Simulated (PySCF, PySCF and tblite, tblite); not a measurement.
# C₅H₁₀GeOSe: conformers and averaged spectra, part 2 of 4

PySCF and tblite. Atoms count from 0.

## 4. GFN2-xTB relaxation, conformer 5

The job: settings as JSON, then the geometry in Å.

```
{"job": {"xc": "GFN2-xTB", "basis": "xTB", "kind": "relax"}, "charge": 0, "multiplicity": 1}
C     -2.559500     0.175900    -1.136000
Ge    -1.905100     0.695100     0.608900
O     -0.600700    -0.473500     1.165900
C      0.630000    -0.605100     0.523500
C      1.483000    -1.532400     0.959200
Se     3.115700    -1.624800    -0.019600
C      2.594500     0.104400    -0.749100
C      1.080500     0.220300    -0.631400
H     -2.871400    -0.889800    -1.114700
H     -1.778200     0.320300    -1.890800
H     -3.444100     0.810100    -1.396400
H     -3.079100     0.638700     1.629400
H     -1.342600     2.135300     0.584200
H      1.283700    -2.164000     1.803100
H      2.918200     0.201000    -1.800400
H      3.075000     0.900500    -0.130100
H      0.604500    -0.180300    -1.555600
H      0.786900     1.274600    -0.504400
```

Standard output:

```text
step      E/eV     max force
  0    -679.06184    1.499
  1    -679.16421    0.738
  2    -679.20201    0.544
  3    -679.23084    0.460
  4    -679.25554    0.435
  5    -679.27161    0.389
  6    -679.28587    0.507
  7    -679.30007    0.503
  8    -679.31189    0.300
  9    -679.32030    0.244
 10    -679.32612    0.198
 11    -679.32990    0.218
 12    -679.33282    0.157
 13    -679.33501    0.147
 14    -679.33634    0.087
 15    -679.33703    0.054
 16    -679.33749    0.066
 17    -679.33797    0.056
 18    -679.33850    0.050
 19    -679.33897    0.052
 20    -679.33937    0.048
 21    -679.33975    0.053
 22    -679.34021    0.054
 23    -679.34070    0.061
 24    -679.34114    0.060
 25    -679.34151    0.053
 26    -679.34189    0.058
 27    -679.34232    0.045
 28    -679.34271    0.056
 29    -679.34302    0.053
 30    -679.34329    0.045
 31    -679.34360    0.052
 32    -679.34398    0.052
 33    -679.34432    0.046
 34    -679.34453    0.030
 35    -679.34453    0.030
 36    -679.34461    0.028
 37    -679.34489    0.038
 38    -679.34496    0.037
 39    -679.34511    0.022
 40    -679.34517    0.023
 41    -679.34527    0.026
 42    -679.34539    0.030
 43    -679.34551    0.023
 44    -679.34560    0.023
 45    -679.34568    0.030
 46    -679.34577    0.031
 47    -679.34585    0.020
 48    -679.34591    0.018
 49    -679.34596    0.020
 50    -679.34601    0.027
 51    -679.34606    0.024
 52    -679.34611    0.017
 53    -679.34616    0.019
 54    -679.34622    0.022
 55    -679.34629    0.025
 56    -679.34636    0.021
 57    -679.34645    0.027
 58    -679.34654    0.026
 59    -679.34663    0.031
 60    -679.34673    0.026
 61    -679.34683    0.025
 62    -679.34693    0.031
 63    -679.34705    0.030
 64    -679.34717    0.031
 65    -679.34727    0.022
 66    -679.34734    0.017
 67    -679.34739    0.023
 68    -679.34746    0.032
 69    -679.34752    0.030
 70    -679.34756    0.017
 71    -679.34759    0.012
 72    -679.34760    0.009
 73    -679.34762    0.011
 74    -679.34763    0.009
 75    -679.34764    0.008
 76    -679.34765    0.010
 77    -679.34766    0.011
 78    -679.34767    0.013
 79    -679.34769    0.011
 80    -679.34769    0.007
 81    -679.34770    0.007
 82    -679.34771    0.010
 83    -679.34773    0.012
 84    -679.34774    0.010
 85    -679.34776    0.010
 86    -679.34777    0.010
 87    -679.34778    0.013
 88    -679.34779    0.014
 89    -679.34781    0.009
 90    -679.34781    0.008
 91    -679.34782    0.005
 92    -679.34782    0.007
 93    -679.34783    0.007
 94    -679.34784    0.008
 95    -679.34785    0.009
 96    -679.34786    0.009
 97    -679.34787    0.009
 98    -679.34789    0.009
 99    -679.34790    0.011
100    -679.34792    0.011
101    -679.34794    0.010
102    -679.34795    0.010
103    -679.34797    0.010
104    -679.34799    0.012
105    -679.34801    0.013
106    -679.34802    0.011
107    -679.34804    0.009
108    -679.34805    0.007
109    -679.34806    0.007
110    -679.34806    0.007
111    -679.34807    0.005
112    -679.34807    0.004
```

The energy fell by 0.286 eV, and the atoms moved 0.15 Å (root mean square).

GFN2-xTB relaxation, conformer 6:

The job: settings as JSON, then the geometry in Å.

```
{"job": {"xc": "GFN2-xTB", "basis": "xTB", "kind": "relax"}, "charge": 0, "multiplicity": 1}
C      2.613100    -0.728300     0.605100
Ge     1.761500     1.031300     0.711100
O      0.630000     1.254400    -0.668600
C     -0.641600     0.666400    -0.761400
C     -1.398700     0.852800    -1.811300
Se    -3.118100     0.030500    -1.766200
C     -2.402000    -0.968700    -0.259300
C     -1.231100    -0.175800     0.341000
H      1.838000    -1.522100     0.669500
H      3.319200    -0.845700     1.446700
H      3.140900    -0.813700    -0.361100
H      2.874000     2.100900     0.645400
H      0.999500     1.174900     2.072800
H     -1.054300     1.428000    -2.673700
H     -2.044900    -1.945800    -0.625900
H     -3.196500    -1.137300     0.518000
H     -0.489700    -0.879200     0.763500
H     -1.607900     0.483700     1.142800
```

Standard output:

```text
step      E/eV     max force
  0    -679.04044    2.138
  1    -679.14085    1.538
  2    -679.19314    0.540
  3    -679.22554    0.467
  4    -679.25066    0.471
  5    -679.26887    0.358
  6    -679.28322    0.388
  7    -679.29569    0.361
  8    -679.30625    0.296
  9    -679.31581    0.242
 10    -679.32243    0.159
 11    -679.32664    0.183
 12    -679.32954    0.125
 13    -679.33180    0.135
 14    -679.33343    0.093
 15    -679.33436    0.067
 16    -679.33490    0.057
 17    -679.33539    0.063
 18    -679.33589    0.063
 19    -679.33633    0.050
 20    -679.33667    0.045
 21    -679.33697    0.043
 22    -679.33733    0.055
 23    -679.33776    0.074
 24    -679.33819    0.060
 25    -679.33857    0.050
 26    -679.33895    0.060
 27    -679.33939    0.068
 28    -679.33987    0.077
 29    -679.34031    0.054
 30    -679.34068    0.052
 31    -679.34107    0.077
 32    -679.34154    0.074
 33    -679.34198    0.067
 34    -679.34226    0.034
 35    -679.34226    0.034
 36    -679.34236    0.026
 37    -679.34267    0.050
 38    -679.34276    0.048
 39    -679.34292    0.040
 40    -679.34302    0.024
 41    -679.34312    0.028
 42    -679.34327    0.041
 43    -679.34343    0.047
 44    -679.34356    0.031
 45    -679.34366    0.029
 46    -679.34377    0.030
 47    -679.34389    0.032
 48    -679.34399    0.023
 49    -679.34407    0.020
 50    -679.34414    0.021
 51    -679.34423    0.033
 52    -679.34433    0.033
 53    -679.34444    0.024
 54    -679.34456    0.028
 55    -679.34471    0.038
 56    -679.34493    0.053
 57    -679.34523    0.054
 58    -679.34556    0.039
 59    -679.34588    0.044
 60    -679.34620    0.052
 61    -679.34655    0.058
 62    -679.34695    0.059
 63    -679.34736    0.057
 64    -679.34773    0.050
 65    -679.34804    0.043
 66    -679.34833    0.042
 67    -679.34862    0.048
 68    -679.34892    0.048
 69    -679.34922    0.052
 70    -679.34951    0.046
 71    -679.34971    0.047
 72    -679.34991    0.049
 73    -679.35006    0.035
 74    -679.35029    0.026
 75    -679.35042    0.038
 76    -679.35069    0.045
 77    -679.35089    0.040
 78    -679.35108    0.040
 79    -679.35122    0.028
 80    -679.35134    0.026
 81    -679.35142    0.019
 82    -679.35148    0.017
 83    -679.35153    0.023
 84    -679.35158    0.025
 85    -679.35164    0.017
 86    -679.35167    0.012
 87    -679.35170    0.012
 88    -679.35173    0.014
 89    -679.35175    0.011
 90    -679.35177    0.009
 91    -679.35179    0.010
 92    -679.35180    0.012
 93    -679.35183    0.014
 94    -679.35186    0.013
 95    -679.35189    0.014
 96    -679.35191    0.011
 97    -679.35192    0.009
 98    -679.35194    0.011
 99    -679.35197    0.012
100    -679.35200    0.018
101    -679.35204    0.019
102    -679.35208    0.015
103    -679.35212    0.014
104    -679.35215    0.014
105    -679.35219    0.020
106    -679.35224    0.021
107    -679.35229    0.021
108    -679.35235    0.023
109    -679.35240    0.020
110    -679.35245    0.019
111    -679.35252    0.025
112    -679.35261    0.026
113    -679.35271    0.022
114    -679.35279    0.017
115    -679.35285    0.017
116    -679.35290    0.018
117    -679.35295    0.020
118    -679.35300    0.018
119    -679.35303    0.012
120    -679.35305    0.013
121    -679.35307    0.012
122    -679.35308    0.011
123    -679.35310    0.011
124    -679.35311    0.011
125    -679.35313    0.009
126    -679.35314    0.008
127    -679.35316    0.008
128    -679.35318    0.009
129    -679.35319    0.010
130    -679.35321    0.007
131    -679.35323    0.008
132    -679.35324    0.012
133    -679.35327    0.014
134    -679.35330    0.013
135    -679.35334    0.013
136    -679.35338    0.015
137    -679.35342    0.018
138    -679.35346    0.023
139    -679.35351    0.018
140    -679.35354    0.014
141    -679.35357    0.012
142    -679.35360    0.010
143    -679.35362    0.011
144    -679.35365    0.011
145    -679.35367    0.009
146    -679.35368    0.008
147    -679.35369    0.007
148    -679.35370    0.005
149    -679.35371    0.004
150    -679.35371    0.004
151    -679.35371    0.004
```

The energy fell by 0.313 eV, and the atoms moved 0.30 Å (root mean square).

## 5. Shieldings, conformer 1: PBE0/6-31G*

The job: settings as JSON, then the geometry in Å.

```
{"job": {"xc": "PBE0", "basis": "6-31G*", "kind": "nmr", "pop": true}, "charge": 0, "multiplicity": 1}
C      3.338552    -0.190617     0.721734
Ge     2.001950    -0.676722    -0.624553
O      0.543401     0.086389     0.052761
C     -0.706897     0.101697    -0.444934
C     -1.125956    -0.476805    -1.567469
Se    -2.969521    -0.230722    -1.930452
C     -3.116042     0.461438    -0.080188
C     -1.721518     0.896389     0.343283
H      4.314285    -0.597682     0.473064
H      3.041938    -0.572343     1.695794
H      3.422067     0.891386     0.790694
H      1.715838    -2.154573    -0.757656
H      2.218415    -0.097443    -2.003225
H     -0.513733    -1.043108    -2.249512
H     -3.481851    -0.364041     0.533396
H     -3.842182     1.272493    -0.060006
H     -1.568059     0.742138     1.413091
H     -1.559445     1.958442     0.134165
```

Standard output:

```text
coarse grid: 70552 points
cycle   1  E = -4748.7615420382  dE = -4.287e-01  |g| = 7.673e-01  |ddm| = 4.150e+00
cycle   2  E = -4748.6308498667  dE =  1.307e-01  |g| = 1.133e+00  |ddm| = 1.573e+00
cycle   3  E = -4748.8622853807  dE = -2.314e-01  |g| = 1.860e-01  |ddm| = 1.077e+00
cycle   4  E = -4748.8694072259  dE = -7.122e-03  |g| = 5.922e-02  |ddm| = 2.267e-01
cycle   5  E = -4748.8701375393  dE = -7.303e-04  |g| = 2.022e-02  |ddm| = 6.624e-02
cycle   6  E = -4748.8702309866  dE = -9.345e-05  |g| = 5.886e-03  |ddm| = 2.265e-02
cycle   7  E = -4748.8702386591  dE = -7.672e-06  |g| = 7.986e-04  |ddm| = 6.436e-03
final grid: 147080 points
cycle   8  E = -4748.8702397578  dE =  1.319e-07  |g| = 1.117e-03  |ddm| = 2.816e-03
cycle   9  E = -4748.8702392657  dE =  4.921e-07  |g| = 1.770e-03  |ddm| = 3.439e-03
cycle  10  E = -4748.8702401117  dE = -8.460e-07  |g| = 2.113e-04  |ddm| = 2.037e-03
cycle  11  E = -4748.8702401221  dE = -1.042e-08  |g| = 4.285e-05  |ddm| = 2.191e-04
cycle  12  E = -4748.8702401226  dE = -4.547e-10  |g| = 9.147e-06  |ddm| = 5.641e-05
converged SCF energy = -4748.8702401226

GIAO shielding tensors (ppm)
atom      isotropic    diamagn.    paramagn.     s11        s22        s33       span
  0 C      196.435     247.316     -50.881    183.843    200.518    204.943     21.100
  1 Ge    1541.218    2760.072   -1218.854   1422.437   1531.033   1670.185    247.748
  2 O      238.915     394.408    -155.492    145.745    262.515    308.486    162.740
  3 C       52.029     244.498    -192.469    -27.149     86.653     96.582    123.731
  4 C      106.206     261.072    -154.866     38.959    130.933    148.728    109.769
  5 Se    1694.185    2996.363   -1302.177   1340.895   1388.341   2353.320   1012.425
  6 C      166.902     245.529     -78.627    133.778    180.160    186.767     52.989
  7 C      158.567     251.377     -92.810    128.714    168.328    178.659     49.946
  8 H       32.226      27.693       4.533     26.792     28.675     41.209     14.417
  9 H       31.636      30.016       1.620     26.246     29.710     38.952     12.706
 10 H       31.631      29.788       1.843     26.276     29.625     38.991     12.714
 11 H       26.682      30.498      -3.816     19.581     22.932     37.533     17.952
 12 H       26.709      30.243      -3.534     19.588     22.957     37.582     17.994
 13 H       28.012      32.626      -4.614     23.070     30.245     30.721      7.651
 14 H       29.061      28.818       0.243     22.402     27.988     36.793     14.391
 15 H       29.698      27.911       1.787     24.495     27.323     37.277     12.782
 16 H       30.056      31.861      -1.805     25.002     29.780     35.388     10.386
 17 H       29.465      31.221      -1.756     24.641     29.108     34.646     10.005
```

It took 55 s on 1 thread of Arm Neoverse V2, shared host; peak memory 0.99 GiB.

This run: HOMO -4.93 eV, LUMO 0.40 eV; dipole 3.08 D.

Orbitals, density, ELF and potential are computed afterwards from the orbital file.

Frontier orbitals at PBE0/6-31G*, with the share of their density that lies nearest to each atom:

```csv
orbital,energy (eV),lies on
HOMO,-4.93,"Se5 51 %; C3, C4 about 15 % each; O2 9 %"
LUMO,0.40,"Se5 34 %; C4, C6 about 8 % each; Ge1 8 %"
```

ELF in a plane through or near 11 of the atoms.

Ten even steps from ' ' (0.00) to '@' (1.00):
```
                                                        
                                                        
                                                        
                                                        
                              ..----                    
            ......            ==%%%%--                  
          ..--==--..    ::    ==@@%%==  ..==++..        
      ..--==++****::  ::##**  ::**--++==**@@@@##..      
      **%%%%**--====  ++%%%%::==++==%%**##@@@@%%..      
      @@@@@@@@==%%==..**::::**--@@**%%::--%%%%--        
      %%@@@@####**::--::%%##==%%==..--####==..          
      ..++--..--..**##..==..++%%##------====..          
              ....::--....  --====##--++======          
                ::--==--  ..@@@@--##::**++****..        
                ..----..  ++@@@@##====::--%%##..        
                          ++@@@@--  --**%%##==          
                          ::%%##      --==--..          
                                                        
                                                        
                                                        
```
The map spans 14.0 Å across and 9.8 Å up, centred on the molecule. Atoms in the plane (x, y in Å): C0 (-3.4, 0.7), Ge1 (-2.0, -0.7), O2 (-0.5, 0.3), C3 (0.7, -0.2), C4 (1.2, -1.4), Se5 (3.0, -1.6), C6 (3.1, 0.3), C7 (1.8, 0.9), H8 (-4.4, 0.3), H13 (0.5, -2.3), H15 (4.0, 0.8).

On the surface of density 0.002 e/bohr³ the electrostatic potential runs from -1.26 V near Se5 to 1.07 V near H8.

## 6. Shieldings, conformer 2: PBE0/6-31G*

The job: settings as JSON, then the geometry in Å.

```
{"job": {"xc": "PBE0", "basis": "6-31G*", "kind": "nmr", "pop": false}, "charge": 0, "multiplicity": 1}
C     -2.981311     0.381712    -0.029396
Ge    -1.954979    -1.273999     0.273233
O     -0.265719    -1.025142    -0.226061
C      0.644035    -0.171228     0.276333
C      0.527242     0.557216     1.384149
Se     2.037797     1.633937     1.774635
C      2.981016     0.604037     0.371187
C      1.913684    -0.004541    -0.525256
H     -2.855358     0.708028    -1.059476
H     -2.631847     1.176741     0.625466
H     -4.039238     0.225203     0.155450
H     -2.256886    -2.408892    -0.657468
H     -1.953689    -1.744484     1.710397
H     -0.323665     0.566320     2.044701
H      3.560074    -0.165502     0.885281
H      3.659965     1.268114    -0.161499
H      2.234523    -0.969637    -0.921411
H      1.695596     0.648433    -1.376261
```

Standard output:

```text
coarse grid: 70552 points
cycle   1  E = -4748.7613817866  dE = -4.309e-01  |g| = 7.647e-01  |ddm| = 4.151e+00
cycle   2  E = -4748.6401230032  dE =  1.213e-01  |g| = 1.114e+00  |ddm| = 1.535e+00
cycle   3  E = -4748.8612147393  dE = -2.211e-01  |g| = 1.862e-01  |ddm| = 1.040e+00
cycle   4  E = -4748.8683776221  dE = -7.163e-03  |g| = 5.773e-02  |ddm| = 2.239e-01
cycle   5  E = -4748.8690741739  dE = -6.966e-04  |g| = 1.995e-02  |ddm| = 6.659e-02
cycle   6  E = -4748.8691671891  dE = -9.302e-05  |g| = 5.981e-03  |ddm| = 2.314e-02
cycle   7  E = -4748.8691750705  dE = -7.881e-06  |g| = 7.746e-04  |ddm| = 6.193e-03
final grid: 147080 points
cycle   8  E = -4748.8691631255  dE =  3.927e-08  |g| = 1.055e-03  |ddm| = 3.041e-03
cycle   9  E = -4748.8691627267  dE =  3.988e-07  |g| = 1.633e-03  |ddm| = 3.182e-03
cycle  10  E = -4748.8691634369  dE = -7.103e-07  |g| = 1.926e-04  |ddm| = 1.885e-03
cycle  11  E = -4748.8691634456  dE = -8.728e-09  |g| = 4.394e-05  |ddm| = 2.080e-04
cycle  12  E = -4748.8691634461  dE = -4.657e-10  |g| = 9.500e-06  |ddm| = 5.521e-05
converged SCF energy = -4748.8691634461

GIAO shielding tensors (ppm)
atom      isotropic    diamagn.    paramagn.     s11        s22        s33       span
  0 C      196.516     248.653     -52.137    182.994    202.731    203.821     20.827
  1 Ge    1536.644    2759.271   -1222.627   1408.873   1530.711   1670.348    261.475
  2 O      234.770     392.365    -157.595    145.446    233.624    325.241    179.795
  3 C       52.070     245.943    -193.873    -27.441     85.661     97.990    125.431
  4 C      106.273     261.425    -155.152     38.372    134.035    146.411    108.040
  5 Se    1695.177    2997.002   -1301.824   1346.645   1383.581   2355.305   1008.660
  6 C      166.844     245.270     -78.426    133.764    180.274    186.495     52.731
  7 C      158.546     251.143     -92.597    128.790    168.138    178.712     49.922
  8 H       31.811      30.388       1.423     26.838     29.376     39.219     12.382
  9 H       31.331      30.926       0.405     25.312     31.022     37.660     12.348
 10 H       32.315      28.036       4.278     27.081     28.603     41.259     14.178
 11 H       27.071      29.773      -2.702     19.489     22.690     39.035     19.547
 12 H       26.547      29.653      -3.106     19.775     22.466     37.400     17.624
 13 H       28.108      33.549      -5.441     23.409     30.167     30.750      7.341
 14 H       29.043      28.372       0.672     22.300     27.895     36.934     14.634
 15 H       29.693      28.200       1.493     24.534     27.219     37.325     12.790
 16 H       30.004      31.051      -1.047     24.977     29.582     35.453     10.476
 17 H       29.500      31.727      -2.227     24.648     29.238     34.613      9.965
```

Run time: 42 s. Hardware: 1 thread of Arm Neoverse V2, shared host; peak memory 0.9 GiB.

This run: HOMO -4.97 eV, LUMO 0.38 eV; dipole 2.32 D.

## 7. Shieldings, conformer 3: PBE0/6-31G*

The job: settings as JSON, then the geometry in Å.

```
{"job": {"xc": "PBE0", "basis": "6-31G*", "kind": "nmr", "pop": false}, "charge": 0, "multiplicity": 1}
C      2.871861    -0.682314     0.026962
Ge     2.040821     0.989435    -0.606895
O      0.411149     1.135748     0.090801
C     -0.659050     0.343048    -0.098694
C     -0.770693    -0.647742    -0.980342
Se    -2.446532    -1.532656    -0.956733
C     -2.806716    -0.547884     0.723680
C     -1.870255     0.650705     0.749576
H      2.835120    -0.718496     1.113628
H      3.909350    -0.745571    -0.285025
H      2.342108    -1.548959    -0.361835
H      1.919001     1.091069    -2.110373
H      2.604392     2.252129    -0.029985
H     -0.014965    -0.951192    -1.685471
H     -2.598060    -1.239365     1.542380
H     -3.858782    -0.268620     0.750863
H     -1.561141     0.887310     1.769421
H     -2.356366     1.539671     0.336384
```

Standard output:

```text
coarse grid: 70552 points
cycle   1  E = -4748.7610663946  dE = -4.309e-01  |g| = 7.652e-01  |ddm| = 4.151e+00
cycle   2  E = -4748.6394401580  dE =  1.216e-01  |g| = 1.116e+00  |ddm| = 1.536e+00
cycle   3  E = -4748.8610383287  dE = -2.216e-01  |g| = 1.862e-01  |ddm| = 1.040e+00
cycle   4  E = -4748.8682007912  dE = -7.162e-03  |g| = 5.782e-02  |ddm| = 2.237e-01
cycle   5  E = -4748.8688993042  dE = -6.985e-04  |g| = 2.000e-02  |ddm| = 6.658e-02
cycle   6  E = -4748.8689928281  dE = -9.352e-05  |g| = 5.970e-03  |ddm| = 2.306e-02
cycle   7  E = -4748.8690006498  dE = -7.822e-06  |g| = 7.914e-04  |ddm| = 6.145e-03
final grid: 147080 points
cycle   8  E = -4748.8690539511  dE =  7.437e-08  |g| = 1.064e-03  |ddm| = 2.812e-03
cycle   9  E = -4748.8690535592  dE =  3.919e-07  |g| = 1.628e-03  |ddm| = 3.134e-03
cycle  10  E = -4748.8690542663  dE = -7.071e-07  |g| = 1.808e-04  |ddm| = 1.857e-03
cycle  11  E = -4748.8690542740  dE = -7.684e-09  |g| = 4.341e-05  |ddm| = 1.980e-04
cycle  12  E = -4748.8690542744  dE = -4.511e-10  |g| = 9.108e-06  |ddm| = 5.297e-05
converged SCF energy = -4748.8690542744

GIAO shielding tensors (ppm)
atom      isotropic    diamagn.    paramagn.     s11        s22        s33       span
  0 C      196.352     248.700     -52.349    182.887    202.636    203.531     20.644
  1 Ge    1535.751    2759.120   -1223.368   1411.048   1527.149   1669.057    258.010
  2 O      235.016     391.403    -156.387    145.182    233.681    326.185    181.003
  3 C       52.206     246.123    -193.916    -27.136     88.385     95.370    122.506
  4 C      106.627     261.334    -154.707     38.781    128.949    152.151    113.370
  5 Se    1695.894    2996.889   -1300.996   1334.541   1394.208   2358.931   1024.390
  6 C      167.211     246.338     -79.127    134.017    180.420    187.195     53.178
  7 C      158.725     250.900     -92.176    128.826    168.306    179.043     50.217
  8 H       31.775      30.292       1.483     26.845     29.299     39.181     12.337
  9 H       32.304      28.103       4.201     27.115     28.576     41.221     14.106
 10 H       31.284      31.066       0.218     25.235     30.986     37.631     12.396
 11 H       26.564      29.699      -3.135     19.743     22.513     37.438     17.695
 12 H       27.073      29.590      -2.517     19.510     22.656     39.052     19.542
 13 H       28.130      33.793      -5.663     23.448     30.233     30.709      7.261
 14 H       29.074      29.553      -0.479     22.640     27.833     36.748     14.108
 15 H       29.663      28.212       1.451     24.429     27.233     37.327     12.898
 16 H       30.038      31.310      -1.273     25.220     29.552     35.342     10.122
 17 H       29.422      30.310      -0.888     24.555     28.857     34.854     10.299
```

Wall time 42 s (1 thread of Arm Neoverse V2, shared host); peak memory 0.82 GiB.

This run: HOMO -4.96 eV, LUMO 0.38 eV; dipole 2.49 D.

[end of part 2 of 4]
